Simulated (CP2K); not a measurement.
**CHClInNO (SMILES O=C=[N][InH][Cl]) at revPBE-D3(BJ)/TZV2P-MOLOPT-PBE-GTH (core potential)**

What is the energy change on altering one bond length of CHClInNO at revPBE-D3(BJ)/TZV2P-MOLOPT-PBE-GTH (core potential)? 

Program for the calculation: CP2K 2026.2.

4 further runs of the same task are left out: 1 that didn't finish, 3 set aside as unsound or not needed. Runs told in other sessions of the task aren't counted.

### Step 1. The structure to begin with

CHClInNO: 6 atoms, total charge 0, spin state singlet. As SMILES, `O=C=[N][InH][Cl]`. The shape is that of a PBE0-D4/def2-TZVP optimisation. This is one conformer, not always the lowest.

Bond lengths: O1–C2 1.166 Å, C2–N3 1.205 Å, N3–In4 2.019 Å, In4–Cl5 2.315 Å, In4–H6 1.687 Å. Angles: O1–C2–N3 176.3°, C2–N3–In4 136.4°, N3–In4–Cl5 111.3°, N3–In4–H6 123.4°, Cl5–In4–H6 125.3°.

### Step 2. A single-point energy at revPBE-D3(BJ)/TZV2P-MOLOPT-PBE-GTH (core potential)

Contents of molecule.xyz:

```xyz
6

O      1.628000    -2.320400     0.058100
C      0.896600    -1.470900     0.379300
N      0.136700    -0.626900     0.782100
In    -0.744200     1.027900     0.031300
Cl    -0.127000     1.382000    -2.172000
H     -1.790100     2.008300     0.921200
```

Contents of qs.inp:

```
&GLOBAL
   PROJECT_NAME qs
   RUN_TYPE ENERGY
   PRINT_LEVEL MEDIUM
&END GLOBAL

&FORCE_EVAL
   METHOD Quickstep
   &DFT
      BASIS_SET_FILE_NAME BASIS_MOLOPT_UZH
      POTENTIAL_FILE_NAME POTENTIAL_UZH
      CHARGE 0
      MULTIPLICITY 1
      &QS
         METHOD GPW
         EPS_DEFAULT 1.0E-10
      &END QS
      ! plane-wave cutoff in Ry
      &MGRID
         CUTOFF 400
         REL_CUTOFF 50
         NGRIDS 4
      &END MGRID
      &POISSON
         PERIODIC NONE
         POISSON_SOLVER MULTIPOLE
      &END POISSON
      ! self-consistent field
      &SCF
         SCF_GUESS ATOMIC
         EPS_SCF 1.0E-06
         MAX_SCF 80
         ADDED_MOS 10
         &DIAGONALIZATION
            ALGORITHM STANDARD
         &END DIAGONALIZATION
         &MIXING
            METHOD BROYDEN_MIXING
            ALPHA 0.3
            NBUFFER 8
         &END MIXING
      &END SCF
      ! exchange and correlation
      &XC
         &XC_FUNCTIONAL
            &PBE
               PARAMETRIZATION REVPBE
            &END PBE
         &END XC_FUNCTIONAL
         &VDW_POTENTIAL
            POTENTIAL_TYPE PAIR_POTENTIAL
            &PAIR_POTENTIAL
               TYPE DFTD3(BJ)
               PARAMETER_FILE_NAME dftd3.dat
               REFERENCE_FUNCTIONAL revPBE
               R_CUTOFF 15
            &END PAIR_POTENTIAL
         &END VDW_POTENTIAL
      &END XC
      &PRINT
         &MOMENTS
            PERIODIC F
            REFERENCE COM
            MAX_MOMENT 1
         &END MOMENTS
         &MO ON
            ENERGIES T
            OCCUPATION_NUMBERS T
            NDIGITS 6
            &EACH
               QS_SCF 0
            &END EACH
            ADD_LAST NUMERIC
         &END MO
         &HIRSHFELD OFF
         &END HIRSHFELD
      &END PRINT
   &END DFT
   &SUBSYS
      ! vacuum box
      &CELL
         ABC [angstrom] 10.4 11.3 10.1
         PERIODIC NONE
      &END CELL
      &TOPOLOGY
         COORD_FILE_NAME molecule.xyz
         COORD_FILE_FORMAT XYZ
         &CENTER_COORDINATES
         &END CENTER_COORDINATES
      &END TOPOLOGY
      &KIND O
         BASIS_SET TZV2P-MOLOPT-PBE-GTH-q6
         POTENTIAL GTH-PBE-q6
      &END KIND
      &KIND C
         BASIS_SET TZV2P-MOLOPT-PBE-GTH-q4
         POTENTIAL GTH-PBE-q4
      &END KIND
      &KIND N
         BASIS_SET TZV2P-MOLOPT-PBE-GTH-q5
         POTENTIAL GTH-PBE-q5
      &END KIND
      &KIND In
         BASIS_SET TZV2P-MOLOPT-PBE-GTH-q13
         POTENTIAL GTH-PBE-q13
      &END KIND
      &KIND Cl
         BASIS_SET TZV2P-MOLOPT-PBE-GTH-q7
         POTENTIAL GTH-PBE-q7
      &END KIND
      &KIND H
         BASIS_SET TZV2P-MOLOPT-PBE-GTH-q1
         POTENTIAL GTH-PBE-q1
      &END KIND
   &END SUBSYS
&END FORCE_EVAL
```

On the command line:

```console
OMP_NUM_THREADS=1 cp2k.psmp -i qs.inp -o qs.out
```

Standard output:

```text
CP2K| version string:                                       CP2K version 2026.2
[...]
 GLOBAL| Method name                                                        CP2K
[...]
 GLOBAL| Run type                                                         ENERGY
[...]
 DFT| Spin restricted Kohn-Sham (RKS) calculation                            RKS
 DFT| Multiplicity                                                             1
[...]
 DFT| Charge                                                                   0
[...]
 FUNCTIONAL| PBE:
[...]
 QS| Method:                                                                 GPW
[...]
 QS| Density cutoff [a.u.]:                                                200.0
[...]
 QS| Relative density cutoff [a.u.]:                                        25.0
[...]
                             - Atoms:                                          6
[...]
                             - Spherical basis functions:                    171
[...]
 Number of electrons:                                                         36
[...]
     1 NoMix/Diag. 0.30E+00    1.5     1.42550885      -103.3407984616 -1.03E+02
[...]
    25 Broy./Diag. 0.30E+00    1.8     0.00000091      -103.6431965244 -1.17E-06
  *** SCF run converged in    25 steps ***
[...]
  Overlap energy of the core charge distribution:               0.00000374606448
  Self energy of the core charge distribution:               -204.79113534017682
  Core Hamiltonian energy:                                     59.76653417199713
  Hartree energy:                                              59.90629668276735
  Exchange-correlation energy:                                -18.51378187796965
  Dispersion energy:                                           -0.01111390713165
  Total energy:                                              -103.64319652444917
[...]
                     Mulliken Population Analysis
 #  Atom  Element  Kind  Atomic population                           Net charge
       1     O        1          6.541670                             -0.541670
       2     C        2          3.103349                              0.896651
       3     N        3          5.886165                             -0.886165
       4     In       4         11.989199                              1.010801
       5     Cl       5          7.391758                             -0.391758
       6     H        6          1.087860                             -0.087860
 # Total charge                             36.000000                 -0.000000
[...]
  Dipole moment [Debye]
    X= -0.2139056E+01 Y=  0.2138685E+01 Z=  0.1574466E+01  Total=      3.4100551
 ENERGY| Total FORCE_EVAL ( QS ) energy [hartree]           -103.643196524449166
[...]
```

Wall time 46 s (1 thread of Arm Neoverse V1, shared host); peak memory 1.5 GiB.

### Step 3. The distorted shape, same level

Contents of molecule.xyz:

```xyz
6

O      1.941769    -2.614519    -0.208869
C      1.210369    -1.765019     0.112331
N      0.450469    -0.921019     0.515131
In    -0.430431     0.733781    -0.235669
Cl     0.186769     1.087881    -2.438969
H     -1.790100     2.008300     0.921200
```

qs.inp: that of step 2 with these lines changed.

```diff
@@ -7,3 +7,3 @@
 &FORCE_EVAL
-   METHOD Quickstep
+   METHOD QS
    &DFT
@@ -13,2 +13,3 @@
       MULTIPLICITY 1
+      ! Quickstep
       &QS
@@ -17,3 +18,2 @@
       &END QS
-      ! plane-wave cutoff in Ry
       &MGRID
@@ -23,2 +23,3 @@
       &END MGRID
+      ! isolated system
       &POISSON
@@ -31,4 +32,4 @@
          EPS_SCF 1.0E-06
-         MAX_SCF 80
-         ADDED_MOS 10
+         MAX_SCF 100
+         ADDED_MOS 5
          &DIAGONALIZATION
@@ -79,5 +80,5 @@
    &SUBSYS
-      ! vacuum box
+      ! box in angstrom
       &CELL
-         ABC [angstrom] 10.4 11.3 10.1
+         ABC [angstrom] 10.7 11.6 10.4
          PERIODIC NONE
```

On the command line:

```console
OMP_NUM_THREADS=1 cp2k.psmp -i qs.inp > qs.out 2>&1
```

Standard output:

```text
CP2K| version string:                                       CP2K version 2026.2
[...]
 GLOBAL| Method name                                                        CP2K
[...]
 GLOBAL| Run type                                                         ENERGY
[...]
 DFT| Spin restricted Kohn-Sham (RKS) calculation                            RKS
 DFT| Multiplicity                                                             1
[...]
 DFT| Charge                                                                   0
[...]
 FUNCTIONAL| PBE:
[...]
 QS| Method:                                                                 GPW
[...]
 QS| Density cutoff [a.u.]:                                                200.0
[...]
 QS| Relative density cutoff [a.u.]:                                        25.0
[...]
                             - Atoms:                                          6
[...]
                             - Spherical basis functions:                    171
[...]
 Number of electrons:                                                         36
[...]
     1 NoMix/Diag. 0.30E+00    1.7     1.33815653      -103.3207065881 -1.03E+02
[...]
    24 Broy./Diag. 0.30E+00    2.2     0.00000064      -103.6137175173  2.58E-08
  *** SCF run converged in    24 steps ***
[...]
  Overlap energy of the core charge distribution:               0.00000367140847
  Self energy of the core charge distribution:               -204.79113534017682
  Core Hamiltonian energy:                                     59.66620168515708
  Hartree energy:                                              59.97236087991948
  Exchange-correlation energy:                                -18.44961766251580
  Dispersion energy:                                           -0.01153075109181
  Total energy:                                              -103.61371751729938
[...]
                     Mulliken Population Analysis
 #  Atom  Element  Kind  Atomic population                           Net charge
       1     O        1          6.538938                             -0.538938
       2     C        2          3.100374                              0.899626
       3     N        3          5.880294                             -0.880294
       4     In       4         12.018212                              0.981788
       5     Cl       5          7.372503                             -0.372503
       6     H        6          1.089679                             -0.089679
 # Total charge                             36.000000                  0.000000
[...]
  Dipole moment [Debye]
    X= -0.1698395E+01 Y=  0.1758143E+01 Z=  0.1143103E+01  Total=      2.6985729
 ENERGY| Total FORCE_EVAL ( QS ) energy [hartree]           -103.613717517299378
[...]
```

It took 50 s on 1 thread of Arm Neoverse V1, shared host; peak memory 1.7 GiB.

### Step 4. What came out

At revPBE-D3(BJ)/TZV2P-MOLOPT-PBE-GTH (core potential):

| quantity | value |
| --- | --- |
| first shape: total energy | -103.64320 Eh |
| first shape: dipole moment | 3.41 D |
| first shape: HOMO energy | -7.13 eV |
| first shape: LUMO energy | -2.65 eV |
| first shape: HOMO–LUMO gap | 4.48 eV |
| first shape: dispersion energy | -29.18 kJ/mol |
| distorted shape: total energy | -103.61372 Eh |
| distorted shape: dipole moment | 2.70 D |
| distorted shape: HOMO energy | -7.26 eV |
| distorted shape: LUMO energy | -3.68 eV |
| distorted shape: HOMO–LUMO gap | 3.58 eV |
| distorted shape: dispersion energy | -30.27 kJ/mol |
| energy change with the In4–H6 bond stretched from 1.687 to 2.194 Å | 0.802 eV |

What this shows: With the In4–H6 bond stretched from 1.687 to 2.194 Å the energy rises by 0.80 eV (18.5 kcal/mol). The first shape isn't relaxed at this level, so the change isn't measured from a minimum.
